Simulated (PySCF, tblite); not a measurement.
**C₄H₉ClGaN: geometry, infrared bands and NMR shifts**

Aim: predict the infrared bands and NMR shifts of C₄H₉ClGaN (`C#[C][Ga@@-]([NH3+])([Cl])[CH2]C`).

The runs use tblite 0.8.0 and PySCF 2.14.0, with density-fitted response routines of our own; the level of theory stands in each step. All values are computed, except where a source is named. Atoms count from 0, in the outputs and in this text.

## Step 1: The starting structure

16 atoms, charge 0, multiplicity 1; geometry from: force field or distance geometry start.

Bonds of the start (Å): C0–C1 1.22, C1–Ga2 1.93, Ga2–N3 1.91, Ga2–Cl4 2.20, Ga2–C5 2.02, C5–C6 1.52, C0–H7 1.05, N3–H8 1.04, N3–H9 1.05, N3–H10 1.05, C5–H11 1.11, C5–H12 1.11, C6–H13 1.11, C6–H14 1.12, C6–H15 1.11.

## Step 2: Geometry optimisation with GFN2-xTB

Job settings and geometry (Å):

```
{"job": {"kind": "relax", "xc": "GFN2-xTB", "basis": "xTB"}, "charge": 0, "multiplicity": 1}
C      2.802400    -1.222600    -0.857900
C      1.855500    -0.462200    -0.750500
Ga     0.359200     0.743600    -0.547500
N      0.465700     1.659000     1.120000
Cl     0.384600     2.222200    -2.176100
C     -1.366200    -0.296200    -0.637000
C     -1.470500    -1.259200     0.531300
H      3.619700    -1.876600    -0.954900
H      1.219900     2.375400     1.090100
H     -0.449700     2.110000     1.351300
H      0.691000     0.966300     1.883000
H     -1.390600    -0.863000    -1.588500
H     -2.217800     0.418000    -0.602500
H     -2.418200    -1.830700     0.457600
H     -1.466000    -0.695800     1.497300
H     -0.626800    -1.979200     0.531700
```

Command:

```bash
$ OMP_NUM_THREADS=1 python probes_run.py task.json out
```

This one command runs all jobs of the session in turn.

What it wrote:

```text
step      E/eV     max force
  0    -592.46895    2.972
  1    -592.64812    4.126
  2    -592.77479    2.331
  3    -592.88351    0.799
  4    -592.93551    0.668
  5    -592.97194    0.661
  6    -593.00733    0.509
  7    -593.03353    0.363
  8    -593.04563    0.314
  9    -593.05339    0.257
 10    -593.05930    0.208
 11    -593.06440    0.196
 12    -593.06893    0.156
 13    -593.07196    0.207
 14    -593.07423    0.207
 15    -593.07664    0.148
 16    -593.07879    0.113
 17    -593.08041    0.117
 18    -593.08164    0.115
 19    -593.08261    0.104
 20    -593.08338    0.069
 21    -593.08400    0.076
 22    -593.08463    0.081
 23    -593.08548    0.105
 24    -593.08665    0.115
 25    -593.08796    0.106
 26    -593.08910    0.081
 27    -593.08996    0.070
 28    -593.09073    0.091
 29    -593.09159    0.095
 30    -593.09241    0.086
 31    -593.09303    0.064
 32    -593.09351    0.056
 33    -593.09392    0.055
 34    -593.09428    0.057
 35    -593.09453    0.035
 36    -593.09472    0.033
 37    -593.09492    0.043
 38    -593.09517    0.054
 39    -593.09547    0.055
 40    -593.09579    0.043
 41    -593.09612    0.046
 42    -593.09642    0.042
 43    -593.09670    0.057
 44    -593.09698    0.059
 45    -593.09726    0.051
 46    -593.09755    0.046
 47    -593.09778    0.043
 48    -593.09798    0.041
 49    -593.09817    0.034
 50    -593.09839    0.037
 51    -593.09860    0.037
 52    -593.09880    0.044
 53    -593.09899    0.040
 54    -593.09921    0.043
 55    -593.09950    0.053
 56    -593.09981    0.044
 57    -593.10008    0.055
 58    -593.10033    0.054
 59    -593.10068    0.084
 60    -593.10131    0.097
 61    -593.10184    0.063
 62    -593.10217    0.037
 63    -593.10239    0.043
 64    -593.10258    0.048
 65    -593.10276    0.038
 66    -593.10287    0.021
 67    -593.10293    0.020
 68    -593.10300    0.027
 69    -593.10310    0.035
 70    -593.10319    0.026
 71    -593.10325    0.019
 72    -593.10328    0.013
 73    -593.10331    0.019
 74    -593.10335    0.021
 75    -593.10339    0.015
 76    -593.10342    0.017
 77    -593.10344    0.011
 78    -593.10346    0.016
 79    -593.10349    0.014
 80    -593.10352    0.015
 81    -593.10354    0.014
 82    -593.10355    0.010
 83    -593.10358    0.012
 84    -593.10360    0.016
 85    -593.10363    0.024
 86    -593.10365    0.025
 87    -593.10368    0.019
 88    -593.10373    0.017
 89    -593.10378    0.023
 90    -593.10384    0.031
 91    -593.10389    0.031
 92    -593.10397    0.031
 93    -593.10410    0.027
 94    -593.10427    0.025
 95    -593.10439    0.019
 96    -593.10445    0.016
 97    -593.10449    0.011
 98    -593.10451    0.012
 99    -593.10453    0.010
100    -593.10455    0.012
101    -593.10457    0.014
102    -593.10460    0.017
103    -593.10465    0.021
104    -593.10472    0.020
105    -593.10479    0.018
106    -593.10483    0.014
107    -593.10486    0.024
108    -593.10489    0.009
```

The steps of the relaxation: (not every step is listed)

```csv
step,energy from step 0 (eV),largest force (eV/Å)
0,0.0000,2.9718
1,-0.1792,4.1265
2,-0.3058,2.3307
3,-0.4146,0.7990
4,-0.4666,0.6676
5,-0.5030,0.6614
6,-0.5384,0.5094
7,-0.5646,0.3629
8,-0.5767,0.3143
17,-0.6115,0.1173
26,-0.6202,0.0814
35,-0.6256,0.0349
44,-0.6280,0.0590
53,-0.6300,0.0400
62,-0.6332,0.0369
71,-0.6343,0.0187
80,-0.6346,0.0152
89,-0.6348,0.0234
98,-0.6356,0.0117
103,-0.6357,0.0206
104,-0.6358,0.0201
105,-0.6358,0.0182
106,-0.6359,0.0142
107,-0.6359,0.0244
108,-0.6359,0.0093
```

Distances of close pairs at the start and the end, largest changes first:

```csv
bond,before (Å),after (Å),change (Å)
Ga2–N3,1.905,2.252,+0.346
Ga2–Cl4,2.200,2.107,-0.092
C1–Ga2,1.932,1.978,+0.046
N3–H10,1.055,1.017,-0.038
N3–H9,1.046,1.017,-0.029
C6–H14,1.118,1.091,-0.028
Ga2–C5,2.016,2.043,+0.026
N3–H8,1.041,1.019,-0.022
```

The end geometry stands in the next job.

## Step 3: Infrared spectrum with GFN2-xTB

Job settings and geometry (Å):

```
{"job": {"kind": "ir", "xc": "GFN2-xTB", "basis": "xTB"}, "charge": 0, "multiplicity": 1}
C      2.936937    -1.078755    -0.682813
C      1.923498    -0.422552    -0.683191
Ga     0.249322     0.613316    -0.875692
N      0.567031     1.654277     1.095483
Cl     0.440971     2.312993    -2.106784
C     -1.553389    -0.320040    -0.646912
C     -1.553847    -1.355155     0.481023
H      3.826011    -1.646988    -0.656406
H      1.415985     2.200593     0.958830
H     -0.179131     2.290319     1.367233
H      0.736611     0.997916     1.853628
H     -1.830070    -0.816149    -1.586420
H     -2.333372     0.431839    -0.467619
H     -2.505713    -1.886455     0.522371
H     -1.387794    -0.880170     1.448660
H     -0.760649    -2.086045     0.326248
```

What it wrote:

```text
mode    cm-1     km/mol
  1      29.4      1.22
  2      55.9      0.32
  3      69.4      5.17
  4      70.5      2.77
  5      81.5      0.54
  6      96.2      1.03
  7      99.9      4.51
  8     186.7     11.83
  9     190.9      7.57
 10     218.6     20.98
 11     240.5     24.78
 12     253.1     17.81
 13     339.7      9.86
 14     380.7     52.63
 15     402.7    125.37
 16     426.0     97.01
 17     493.2     68.64
 18     614.3     62.58
 19     672.1     32.07
 20     676.1     28.22
 21     930.0      4.82
 22     987.9     12.99
 23    1045.0      7.03
 24    1199.8    270.53
 25    1220.8      9.53
 26    1232.8      5.64
 27    1408.7      0.47
 28    1462.3      0.34
 29    1482.4     38.39
 30    1491.7     44.78
 31    1499.3      1.76
 32    1502.4      2.95
 33    2144.0     14.40
 34    2874.3     46.69
 35    2894.8     37.73
 36    2984.0     67.54
 37    2990.4     54.81
 38    3006.6     19.49
 39    3313.0      8.15
 40    3357.0     36.69
 41    3377.5     16.18
 42    3393.3      7.53
```

Hardware: 1 thread of Arm Neoverse N1, shared host.

Which atoms move in the most intense modes:

```csv
cm⁻¹,km/mol,atoms
381,52.6,"H9 36 %, H10 26 %, N3 14 %"
403,125.4,"H8 46 %, H10 16 %, N3 12 %, H9 12 %"
426,97.0,"Ga2 26 %, C0 24 %, C1 23 %"
493,68.6,"C5 51 %, Ga2 24 %"
614,62.6,"H12 35 %, H11 32 %, C5 19 %"
1200,270.5,"H8 29 %, H9 27 %, H10 27 %, N3 16 %"
2984,67.5,"H13 54 %, H14 37 %"
2990,54.8,"H14 52 %, H13 35 %"
```

## Step 4: Nuclear shieldings: PBE0/pcSseg-1

Settings changed since step 3:

```diff
@@ -1,2 +1,2 @@
-{"job": {"kind": "ir", "xc": "GFN2-xTB", "basis": "xTB"}, "charge": 0, "multiplicity": 1}
+{"job": {"kind": "nmr", "xc": "PBE0", "basis": "pcSseg-1"}, "charge": 0, "multiplicity": 1}
 C      2.936937    -1.078755    -0.682813
```

Method: GIAO PBE0/pcSseg-1 NMR shielding, non-relativistic, gas phase.

What it wrote:

```text
coarse grid: 61824 points
cycle   1  E = -2596.6203646540  dE = -1.488e-01  |g| = 1.104e+00  |ddm| = 3.714e+00
cycle   2  E = -2596.5521172421  dE =  6.825e-02  |g| = 1.307e+00  |ddm| = 1.627e+00
cycle   3  E = -2596.7666534221  dE = -2.145e-01  |g| = 9.456e-02  |ddm| = 9.695e-01
cycle   4  E = -2596.7675544274  dE = -9.010e-04  |g| = 4.801e-02  |ddm| = 1.043e-01
cycle   5  E = -2596.7679779931  dE = -4.236e-04  |g| = 2.313e-02  |ddm| = 4.581e-02
cycle   6  E = -2596.7681124704  dE = -1.345e-04  |g| = 3.589e-03  |ddm| = 1.857e-02
cycle   7  E = -2596.7681152910  dE = -2.821e-06  |g| = 1.026e-03  |ddm| = 3.402e-03
final grid: 129208 points
cycle   8  E = -2596.7680879937  dE =  6.097e-08  |g| = 1.303e-03  |ddm| = 2.896e-03
cycle   9  E = -2596.7680876849  dE =  3.088e-07  |g| = 1.720e-03  |ddm| = 2.664e-03
cycle  10  E = -2596.7680884293  dE = -7.444e-07  |g| = 1.090e-04  |ddm| = 1.508e-03
cycle  11  E = -2596.7680884319  dE = -2.590e-09  |g| = 4.036e-05  |ddm| = 1.213e-04
cycle  12  E = -2596.7680884323  dE = -3.738e-10  |g| = 7.552e-06  |ddm| = 2.799e-05
converged SCF energy = -2596.7680884323

GIAO shielding tensors (ppm)
atom      isotropic    diamagn.    paramagn.     s11        s22        s33       span
  0 C       87.139     260.832    -173.693     -0.364      0.915    260.866    261.230
  1 C       88.657     266.233    -177.576    -12.616    -12.216    290.803    303.419
  2 Ga    1459.400    2637.217   -1177.816   1283.483   1444.162   1650.556    367.074
  3 N      229.643     316.548     -86.905    219.240    233.434    236.254     17.014
  4 Cl     986.094    1148.721    -162.627    896.035   1017.807   1044.439    148.403
  5 C      174.047     251.720     -77.673    165.764    170.440    185.936     20.172
  6 C      174.042     247.514     -73.472    166.406    168.972    186.749     20.343
  7 H       30.147      33.462      -3.315     24.393     24.585     41.463     17.070
  8 H       29.665      28.702       0.963     23.953     26.897     38.147     14.194
  9 H       29.944      29.514       0.430     24.108     25.477     40.249     16.141
 10 H       29.601      30.855      -1.253     23.404     25.986     39.415     16.011
 11 H       30.665      29.951       0.714     25.395     29.409     37.192     11.797
 12 H       30.896      30.845       0.051     25.971     29.884     36.831     10.860
 13 H       30.158      28.326       1.832     24.693     27.297     38.485     13.792
 14 H       30.969      31.835      -0.866     25.815     30.551     36.541     10.726
 15 H       30.177      30.953      -0.776     24.909     29.810     35.812     10.903
```

It took 59 s on 1 thread of Arm Neoverse N1, shared host; peak memory 0.82 GiB.

Shifts follow as δ = σ(reference) − σ, with reference shieldings (ppm) from runs at the same level and on the same kind of geometry: ¹H TMS 31.72, ¹³C TMS 186.9, ¹⁵N NH3 267.7, ³⁵Cl HCl 950. The references are single molecules in the gas phase, so shifts against H2O, NH3, PH3, H3PO4 or CFCl3 are not on the usual liquid scales and can be off by tens of ppm. Atoms listed in one row are averaged.

```csv
atoms,environment,σ (ppm),δ (ppm)
C0,terminal alkyne carbon,87.1,99.8
C1,alkyne carbon,88.7,98.3
C6,methyl carbon,174.0,12.9
C5,sp3 CH2 bonded to Ga,174.0,12.9
"H8, H9, H10",hydrogen on a donor nitrogen of a Lewis adduct,29.74,1.98
H7,hydrogen on a terminal alkyne carbon,30.15,1.57
"H13, H14, H15",hydrogen on a methyl carbon,30.43,1.28
H11,hydrogen on an sp3 CH2 bonded to Ga,30.67,1.05
H12,hydrogen on an sp3 CH2 bonded to Ga,30.90,0.82
Ga2,"Ga bonded to 2 C, Cl, N",1459,–
N3,donor nitrogen of a Lewis adduct,229.6,38.1
Cl4,chlorine bonded to Ga,986,-36
```

Charges from the same density, by scheme (e):

```csv
atoms,Mulliken,IAO,Hirshfeld,ESP fit
C0,-0.30,-0.23,-0.13,-0.45
C1,-0.24,-0.32,-0.22,-0.13
Ga2,1.10,0.72,0.41,0.47
N3,-0.50,-0.60,-0.18,-0.79
Cl4,-0.45,-0.36,-0.26,-0.34
C5,-0.65,-0.54,-0.18,-0.07
C6,-0.27,-0.40,-0.13,-0.02
```

Mayer bond orders: C0–C1 2.69, C1–Ga2 0.67, Ga2–N3 0.29, Ga2–Cl4 0.87, Ga2–C5 0.85, C5–C6 1.04.

## Step 5: What came out

```
                                                              quantity                             value
                             strongest single infrared mode (GFN2-xTB)             1200 cm⁻¹, 271 km/mol
                                          zero-point energy (GFN2-xTB)                     73.5 kcal/mol
                                ¹³C shifts against TMS (PBE0/pcSseg-1)        99.8, 98.3, 12.9, 12.9 ppm
¹H shifts against TMS (PBE0/pcSseg-1, means over atoms taken as alike)  1.98, 1.57, 1.28, 1.05, 0.82 ppm
                                ¹⁵N shifts against NH3 (PBE0/pcSseg-1)                          38.1 ppm
                               ³⁵Cl shifts against HCl (PBE0/pcSseg-1)                           -36 ppm
                                      shieldings of Ga (PBE0/pcSseg-1)                    Ga2 1459.4 ppm
```

**Reading.** Relaxing lowered the energy by 0.636 eV in 108 steps; the close pair that moved most is Ga2–N3, from 1.905 to 2.252 Å. No mode is imaginary among the 42: a minimum at this level. The strongest single mode, at 1200 cm⁻¹, moves mainly H8, H9 and H10. GFN2-xTB is a fitted tight-binding method: band positions and strengths are rough. Its intensities can rank the bands wrongly. At PBE0/pcSseg-1: Shielding is most anisotropic at Ga2 (span 367 ppm, paramagnetic term -1178 ppm). Spin-orbit coupling is left out, which matters for shieldings and couplings at and beside the heavy atoms.
